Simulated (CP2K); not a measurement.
# CH5CdN (SMILES [CH3][Cd][NH2]), step by step

Wanted: energy and gradient (GFN1-xTB), then energy and forces, then energy and gradient, then energy and forces, then energy and forces, then energy and forces of CH5CdN. 

Program for the calculation: CP2K 2026.2.

**1. Starting point**

CH5CdN has 8 atoms, charge 0, and is taken as a singlet. SMILES: `[CH3][Cd][NH2]`. One bond was lengthened or shortened from a relaxed shape.

Bond lengths: C1–Cd2 2.095 Å, Cd2–N3 2.018 Å, C1–H4 1.091 Å, C1–H5 1.091 Å, C1–H6 1.091 Å, N3–H7 0.911 Å, N3–H8 1.013 Å. Angles: C1–Cd2–N3 175.5°, Cd2–C1–H4 110.2°, Cd2–C1–H5 110.5°, Cd2–C1–H6 110.3°, Cd2–N3–H7 114.3°, Cd2–N3–H8 114.3°, H4–C1–H5 108.6°, H4–C1–H6 108.5°, H5–C1–H6 108.7°, H7–N3–H8 106.6°.

**2. Energy and gradient at GFN1-xTB (run 1)**

Contents of gas.inp:

```
&GLOBAL
  PROJECT_NAME gas
  RUN_TYPE ENERGY_FORCE
  PRINT_LEVEL MEDIUM
&END GLOBAL

&FORCE_EVAL
  METHOD Quickstep
  &DFT
    &QS
      METHOD XTB
      EPS_DEFAULT 1.0E-10
      &XTB
        GFN_TYPE 1
        CHECK_ATOMIC_CHARGES F
      &END XTB
    &END QS
    &POISSON
      PERIODIC NONE
      POISSON_SOLVER ANALYTIC
    &END POISSON
    &SCF
      SCF_GUESS ATOMIC
      EPS_SCF 1.0E-07
      MAX_SCF 100
      ADDED_MOS 2
      &DIAGONALIZATION
        ALGORITHM STANDARD
      &END DIAGONALIZATION
      &MIXING
        METHOD DIRECT_P_MIXING
        ALPHA 0.4
      &END MIXING
      &SMEAR ON
        METHOD FERMI_DIRAC
        ELECTRONIC_TEMPERATURE [K] 300
      &END SMEAR
    &END SCF
    &PRINT
      &MOMENTS
        PERIODIC F
        REFERENCE COM
        MAX_MOMENT 1
      &END MOMENTS
      &MO ON
        ENERGIES T
        OCCUPATION_NUMBERS T
        NDIGITS 6
        &EACH
          QS_SCF 0
        &END EACH
        ADD_LAST NUMERIC
      &END MO
      &HIRSHFELD OFF
      &END HIRSHFELD
    &END PRINT
  &END DFT
  &SUBSYS
    &CELL
      ABC 11.6 12.7 11.1
      PERIODIC NONE
    &END CELL
    &COORD
      C     -0.807879     1.327753    -0.758215
      Cd     0.218221    -0.215947     0.217985
      N      1.087421    -1.707447     1.262985
      H     -1.699279     0.934953    -1.250115
      H     -0.170879     1.793453    -1.511215
      H     -1.115879     2.089653    -0.040415
      H      1.898400    -1.492800     1.619200
      H      1.220521    -2.562647     0.736985
    &END COORD
    &TOPOLOGY
      &CENTER_COORDINATES
      &END CENTER_COORDINATES
    &END TOPOLOGY
  &END SUBSYS
  &PRINT
    &FORCES ON
    &END FORCES
  &END PRINT
&END FORCE_EVAL
```

The run is started by

```
OMP_NUM_THREADS=1 cp2k.psmp gas.inp > gas.out
```

Log:

```text
CP2K| version string:                                       CP2K version 2026.2
[...]
 GLOBAL| Method name                                                        CP2K
[...]
 GLOBAL| Run type                                                   ENERGY_FORCE
[...]
                             - Atoms:                                          8
[...]
                             - Spherical basis functions:                     22
[...]
 Number of electrons:                                                         16
[...]
     1 P_Mix/Diag. 0.40E+00    0.0     1.14891003        -8.6708554216 -8.67E+00
[...]
    15 DIIS/Diag.  0.17E-07    0.0     0.00000002        -8.7717345882 -9.34E-13
  *** SCF run converged in    15 steps ***
[...]
  Fermi energy:                                                -0.23621093721173
[...]
 TB_DIPOLE| Moment [Debye]          0.30779064       0.59379180      -0.93694594
 TB_DIPOLE| Derivative [a.u.]       0.00000000       0.00000000       0.00000000
[...]
 ENERGY| Total FORCE_EVAL ( QS ) energy [hartree]             -8.771734588169828
 FORCES| Atomic forces [hartree/bohr]
 FORCES|   Atom     x               y               z               |f|
 FORCES|      1 -8.24649080E-03  1.09102759E-02 -6.21903782E-03   1.50238198E-02
 FORCES|      2  5.51340977E-03 -3.60297097E-03 -1.00235774E-03   6.66211739E-03
 FORCES|      3 -9.65744044E-02 -4.17458075E-02 -3.58122765E-02   1.11138864E-01
 FORCES|      4  4.87755379E-04  1.89600373E-03 -2.57273613E-04   1.97456961E-03
 FORCES|      5 -2.17031917E-03  6.32158519E-04  5.37689015E-04   2.32357896E-03
 FORCES|      6 -3.00860376E-04  3.96146152E-04 -1.95925633E-03   2.02141883E-03
 FORCES|      7  1.03957422E-01  3.04483564E-02  4.65580270E-02   1.17906310E-01
 FORCES|      8 -2.66651270E-03  1.06583774E-03 -1.84551401E-03   3.41353512E-03
 FORCES| Sum    -3.98986399E-17  1.20780122E-16 -6.39679282E-17
 FORCES| Total atomic force                                       1.42378493E-16
[...]
```

It took 1 s on 1 thread of Intel Xeon 6975P-C (Granite Rapids), shared host; peak memory 0.19 GiB.

**3. Energy and forces at GFN1-xTB (run 2)**

Contents of qs.inp:

```
&FORCE_EVAL
    METHOD QS
    &DFT
        # Quickstep
        &QS
            METHOD XTB
            EPS_DEFAULT 1.0E-10
            &XTB
                GFN_TYPE 1
                CHECK_ATOMIC_CHARGES F
            &END XTB
        &END QS
        &POISSON
            PERIODIC NONE
            POISSON_SOLVER ANALYTIC
        &END POISSON
        # SCF settings
        &SCF
            SCF_GUESS ATOMIC
            EPS_SCF 1.0E-07
            MAX_SCF 100
            ADDED_MOS 2
            &DIAGONALIZATION
                ALGORITHM STANDARD
            &END DIAGONALIZATION
            &MIXING
                METHOD DIRECT_P_MIXING
                ALPHA 0.4
            &END MIXING
            &SMEAR ON
                METHOD FERMI_DIRAC
                ELECTRONIC_TEMPERATURE [K] 300
            &END SMEAR
        &END SCF
        &PRINT
            &MOMENTS
                PERIODIC F
                REFERENCE COM
                MAX_MOMENT 1
            &END MOMENTS
            &MO ON
                ENERGIES T
                OCCUPATION_NUMBERS T
                NDIGITS 6
                &EACH
                    QS_SCF 0
                &END EACH
                ADD_LAST NUMERIC
            &END MO
            &HIRSHFELD OFF
            &END HIRSHFELD
        &END PRINT
    &END DFT
    &SUBSYS
        # box in angstrom
        &CELL
            ABC 11.6 12.7 11.2
            PERIODIC NONE
        &END CELL
        &COORD
            C     -0.852904     1.315836    -0.777992
            Cd     0.173196    -0.227864     0.198208
            N      1.042396    -1.719364     1.243208
            H     -1.744304     0.923036    -1.269892
            H     -0.215904     1.781536    -1.530992
            H     -1.160904     2.077736    -0.060192
            H      1.898400    -1.492800     1.619200
            H      1.175496    -2.574564     0.717208
        &END COORD
        &TOPOLOGY
            &CENTER_COORDINATES
            &END CENTER_COORDINATES
        &END TOPOLOGY
    &END SUBSYS
    # extra output
    &PRINT
        &FORCES ON
        &END FORCES
    &END PRINT
&END FORCE_EVAL
&GLOBAL
    PROJECT qs
    RUN_TYPE ENERGY_FORCE
    PRINT_LEVEL MEDIUM
&END GLOBAL
```

The run is started by

```
OMP_NUM_THREADS=1 cp2k.psmp qs.inp > qs.out
```

Log:

```text
CP2K| version string:                                       CP2K version 2026.2
[...]
 GLOBAL| Method name                                                        CP2K
[...]
 GLOBAL| Run type                                                   ENERGY_FORCE
[...]
                             - Atoms:                                          8
[...]
                             - Spherical basis functions:                     22
[...]
 Number of electrons:                                                         16
[...]
     1 P_Mix/Diag. 0.40E+00    0.0     1.15766091        -8.6764879416 -8.68E+00
[...]
    18 DIIS/Diag.  0.68E-08    0.0     0.00000009        -8.7794498035 -8.17E-14
  *** SCF run converged in    18 steps ***
[...]
  Fermi energy:                                                -0.23580462913642
[...]
 TB_DIPOLE| Moment [Debye]          0.30660319       0.58980886      -0.93951000
 TB_DIPOLE| Derivative [a.u.]       0.00000000       0.00000000       0.00000000
[...]
 ENERGY| Total FORCE_EVAL ( QS ) energy [hartree]             -8.779449803546648
 FORCES| Atomic forces [hartree/bohr]
 FORCES|   Atom     x               y               z               |f|
 FORCES|      1 -8.25029649E-03  1.08455973E-02 -6.16883675E-03   1.49582392E-02
 FORCES|      2  5.66719192E-03 -3.28087267E-03 -1.15374863E-03   6.64923497E-03
 FORCES|      3 -3.65523996E-02 -2.48554065E-02 -7.82843972E-03   4.48904624E-02
 FORCES|      4  5.04107308E-04  1.90324733E-03 -2.49617370E-04   1.98463685E-03
 FORCES|      5 -2.15260631E-03  6.07620269E-04  5.48964785E-04   2.30310196E-03
 FORCES|      6 -2.93900764E-04  3.83417690E-04 -1.95129963E-03   2.01021318E-03
 FORCES|      7  4.22805846E-02  1.30031493E-02  1.81708197E-02   4.78216312E-02
 FORCES|      8 -1.20268069E-03  1.39324725E-03 -1.36784240E-03   2.29315756E-03
 FORCES| Sum     1.58076677E-16  1.41596804E-16  2.71050543E-17
 FORCES| Total atomic force                                       2.13945261E-16
[...]
```

It took 0.97 s on 1 thread of Intel Xeon 6975P-C (Granite Rapids), shared host; peak memory 0.19 GiB.

**4. Energy and gradient at GFN1-xTB (run 3)**

Contents of gas.inp:

```
&GLOBAL
   PROJECT gas
   RUN_TYPE ENERGY_FORCE
   PRINT_LEVEL MEDIUM
&END GLOBAL

&FORCE_EVAL
   METHOD QS
   &DFT
      &QS
         METHOD XTB
         EPS_DEFAULT 1.0E-10
         &XTB
            GFN_TYPE 1
            CHECK_ATOMIC_CHARGES F
         &END XTB
      &END QS
      # no periodic images
      &POISSON
         PERIODIC NONE
         POISSON_SOLVER ANALYTIC
      &END POISSON
      &SCF
         SCF_GUESS ATOMIC
         EPS_SCF 1.0E-07
         MAX_SCF 100
         ADDED_MOS 2
         &DIAGONALIZATION
            ALGORITHM STANDARD
         &END DIAGONALIZATION
         &MIXING
            METHOD DIRECT_P_MIXING
            ALPHA 0.4
         &END MIXING
         &SMEAR ON
            METHOD FERMI_DIRAC
            ELECTRONIC_TEMPERATURE [K] 300
         &END SMEAR
      &END SCF
      # extra output
      &PRINT
         &MOMENTS
            PERIODIC F
            REFERENCE COM
            MAX_MOMENT 1
         &END MOMENTS
         &MO ON
            ENERGIES T
            OCCUPATION_NUMBERS T
            NDIGITS 6
            &EACH
               QS_SCF 0
            &END EACH
            ADD_LAST NUMERIC
         &END MO
         &HIRSHFELD OFF
         &END HIRSHFELD
      &END PRINT
   &END DFT
   &SUBSYS
      # vacuum box
      &CELL
         ABC 11.7 12.7 11.2
         PERIODIC NONE
      &END CELL
      &COORD
         C     -0.898018     1.303895    -0.797808
         Cd     0.128082    -0.239805     0.178392
         N      0.997282    -1.731305     1.223392
         H     -1.789418     0.911095    -1.289708
         H     -0.261018     1.769595    -1.550808
         H     -1.206018     2.065795    -0.080008
         H      1.898400    -1.492800     1.619200
         H      1.130382    -2.586505     0.697392
      &END COORD
      &TOPOLOGY
         &CENTER_COORDINATES
         &END CENTER_COORDINATES
      &END TOPOLOGY
   &END SUBSYS
   # extra output
   &PRINT
      &FORCES ON
      &END FORCES
   &END PRINT
&END FORCE_EVAL
```

The run is started by

```
OMP_NUM_THREADS=1 cp2k.psmp -i gas.inp -o gas.out
```

Log:

```text
CP2K| version string:                                       CP2K version 2026.2
[...]
 GLOBAL| Method name                                                        CP2K
[...]
 GLOBAL| Run type                                                   ENERGY_FORCE
[...]
                             - Atoms:                                          8
[...]
                             - Spherical basis functions:                     22
[...]
 Number of electrons:                                                         16
[...]
     1 P_Mix/Diag. 0.40E+00    0.0     1.16732007        -8.6762972362 -8.68E+00
[...]
    18 DIIS/Diag.  0.51E-08    0.0     0.00000007        -8.7815590421 -2.66E-14
  *** SCF run converged in    18 steps ***
[...]
  Fermi energy:                                                -0.23559013173163
[...]
 TB_DIPOLE| Moment [Debye]          0.29940183       0.58673464      -0.94594392
 TB_DIPOLE| Derivative [a.u.]       0.00000000       0.00000000       0.00000000
[...]
 ENERGY| Total FORCE_EVAL ( QS ) energy [hartree]             -8.781559042140048
 FORCES| Atomic forces [hartree/bohr]
 FORCES|   Atom     x               y               z               |f|
 FORCES|      1 -8.25179281E-03  1.07901160E-02 -6.12180165E-03   1.48995015E-02
 FORCES|      2  5.82338482E-03 -2.98894082E-03 -1.28981730E-03   6.67152206E-03
 FORCES|      3  4.40580772E-03 -1.30390069E-02  1.16799554E-02   1.80512659E-02
 FORCES|      4  5.24652717E-04  1.90422889E-03 -2.37796751E-04   1.98944601E-03
 FORCES|      5 -2.13247386E-03  5.80236876E-04  5.62015300E-04   2.28034664E-03
 FORCES|      6 -2.84754559E-04  3.67154179E-04 -1.94201970E-03   1.99682945E-03
 FORCES|      7 -3.21776107E-04  7.55666622E-04 -1.68702880E-03   1.87633634E-03
 FORCES|      8  2.36952088E-04  1.63054515E-03 -9.63506459E-04   1.90870859E-03
 FORCES| Sum     2.01444764E-16 -1.25116931E-16  8.71698547E-17
 FORCES| Total atomic force                                       2.52651584E-16
[...]
```

Run time: 0.97 s. Hardware: 1 thread of Intel Xeon 6975P-C (Granite Rapids), shared host; peak memory 0.19 GiB.

(Continued in part 2 of 2.)
